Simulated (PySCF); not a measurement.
# C7H7: the cost of one run

Method: levels as typed in each script, gas phase, geometry from GFN2-xTB; program: PySCF 2.14.0.

1 further run of the same task is left out (it didn't finish).

### Step 1. The system as given

SMILES `[cH+]1cccccc1`, 14 atoms, charge 1, spin multiplicity 1.

Bond lengths: C1–C2 1.391 Å, C1–C7 1.391 Å, C1–H8 1.084 Å, C2–C3 1.391 Å, C2–H9 1.084 Å, C3–C4 1.391 Å, C3–H10 1.084 Å, C4–C5 1.391 Å, C4–H11 1.084 Å, C5–C6 1.391 Å, C5–H12 1.084 Å, C6–C7 1.391 Å, C6–H13 1.084 Å, C7–H14 1.084 Å. Angles: C2–C1–C7 128.6°, C2–C1–H8 115.7°, C7–C1–H8 115.7°, C1–C2–C3 128.6°, C1–C2–H9 115.7°, C3–C2–H9 115.7°, C2–C3–C4 128.6°, C2–C3–H10 115.7°, C4–C3–H10 115.7°, C3–C4–C5 128.6°, C3–C4–H11 115.7°, C5–C4–H11 115.7°, C4–C5–C6 128.6°, C4–C5–H12 115.7°, C6–C5–H12 115.7°, C5–C6–C7 128.6°, C5–C6–H13 115.7°, C7–C6–H13 115.7° and more.

As a file:

```xyz
14

C     1.35719    0.85303    0.00000
C     0.17925    1.59295    0.00000
C    -1.13365    1.13333    0.00000
C    -1.59289   -0.17971    0.00000
C    -0.85267   -1.35740    0.00000
C     0.52964   -1.51297    0.00000
C     1.51312   -0.52924    0.00000
H     2.27490    1.42988    0.00000
H     0.30050    2.67009    0.00000
H    -1.90020    1.89972    0.00000
H    -2.67001   -0.30118    0.00000
H    -1.42920   -2.27531    0.00000
H     0.88782   -2.53603    0.00000
H     2.53630   -0.88706    0.00000
```

### Step 2. Excited states (CAM-B3LYP/def2-svp)

Input file input.py:

```python
import numpy as np
from pyscf import gto, scf, dft, tdscf
from pyscf.scf import atom_ks, atom_hf
from scipy.linalg import block_diag

def solve(mol, dm0=None, hcore=None):
    mf = (dft.UKS if mol.spin else dft.RKS)(mol, xc='camb3lyp')
    mf.grids.level = 3
    mf = mf.density_fit(auxbasis='def2-universal-jkfit')
    mf.conv_tol, mf.max_cycle = 1e-8, 80
    if hcore is not None:
        mf.get_hcore = lambda *args: hcore
    mf.kernel(dm0)
    if not mf.converged:
        mf = mf.newton().run(mf.mo_coeff, mf.mo_occ, max_cycle=30)
    assert mf.converged, 'SCF not converged'
    return mf

mol = gto.M(atom='''
C      1.35719     0.85303     0.00000
C      0.17925     1.59295     0.00000
C     -1.13365     1.13333     0.00000
C     -1.59289    -0.17971     0.00000
C     -0.85267    -1.35740     0.00000
C      0.52964    -1.51297     0.00000
C      1.51312    -0.52924     0.00000
H      2.27490     1.42988     0.00000
H      0.30050     2.67009     0.00000
H     -1.90020     1.89972     0.00000
H     -2.67001    -0.30118     0.00000
H     -1.42920    -2.27531     0.00000
H      0.88782    -2.53603     0.00000
H      2.53630    -0.88706     0.00000
''', basis='def2-svp', charge=1, spin=0, verbose=4)
mf = solve(mol)
td = mf.TDA()
td.nstates, td.singlet, td.conv_tol = 6, True, 1e-5
td.kernel()
td.analyze()
x, y = np.array([p[0] for p in td.xy]), np.array([p[1] + 0 * p[0] for p in td.xy])
f, mu = td.oscillator_strength(), td.transition_dipole()
nto = [td.get_nto(state=i + 1, verbose=4) for i in range(len(td.e))]
# spherically averaged free atoms, for the promolecule
atm = atom_ks.get_atm_nrks(mol, xc='camb3lyp')
pro = block_diag(*[(atm[a[0]][2] * atm[a[0]][3]) @ atm[a[0]][2].T for a in mol._atom])
np.savez('result.npz', e=td.e, f=f, ok=td.converged, w=[n[0] for n in nto], nto=[n[1] for n in nto], x=x, y=y, c=mf.mo_coeff, occ=mf.mo_occ, eps=mf.mo_energy, pro=pro, mu=mu)
```

Started as:

```sh
OMP_NUM_THREADS=1 python input.py
```

Q: Estimate wall time and peak memory on 1 thread of Arm Neoverse V1, shared host.

About 5.4 min, with a peak of 0.74 GiB.
